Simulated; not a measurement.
# The first electron to leave Sg

One table from this session's results is given with a row withheld; the runs are named, their logs left out.

Program: a radial shooting solver on a logarithmic mesh, Libxc functionals. Level of theory: Dirac Kohn-Sham, BLYP, spin-unpolarised, spherical densities, finite nucleus. These are calculated values, not measurements, unless marked.

3 further runs of the same task are left out: 3 set aside as unsound or not needed.

## The atom as given

- element: seaborgium (Z = 106)
- charge: 0
- electrons: 106
- configuration: [Rn] 5f14 6d(3/2: 4, 5/2: 0) 7s2
- nuclear rms radius: 5.9666 fm

A shell typed twice in an input gives the lower j, then the higher j.

The first run:

Settings of this run:

```text
Z 106
configuration [Rn] 5f14 6d4 6d0 7s2
relativity Dirac
functional b88,lyp
spin unpolarised
j_filling energy
nucleus finite rms 5.9666 fm
c 137.035999084
```

Among the steps run: The parent, Sg.

One table of the session follows, with a row left open; its other results are not shown here.

It belongs to the step «The parent, Sg». Radial moments (bohr):

```
level     <r>  outermost maximum (interpolated)  90 % within  nodes
6s1/2   1.085                              1.00         1.54      5
6p1/2       ?                                 ?            ?      ?
6p3/2   1.452                              1.28         2.10      4
5f5/2  0.8544                             0.698         1.32      1
5f7/2  0.8790                             0.712         1.36      1
7s1/2   3.052                              2.56         4.52      6
6d3/2   2.294                              1.69         3.65      3
6d5/2   2.568                              1.82         4.17      3
```

**Question.** Estimate the row for 6p1/2.

As computed: <r>: 1.185; outermost maximum (interpolated): 1.07; 90 % within: 1.70; nodes: 4. In the column «<r>» it lies between 6s1/2 (1.085) and 6p3/2 (1.452).

Caveats from the session: Spin polarisation and multiplet splitting are left out, so open shells lie too high by an amount that depends on their filling.

Time and hardware: 6 timed runs behind this needed 0.27 to 5.4 s of wall time each (median 0.28 s), on one thread (processor not recorded).
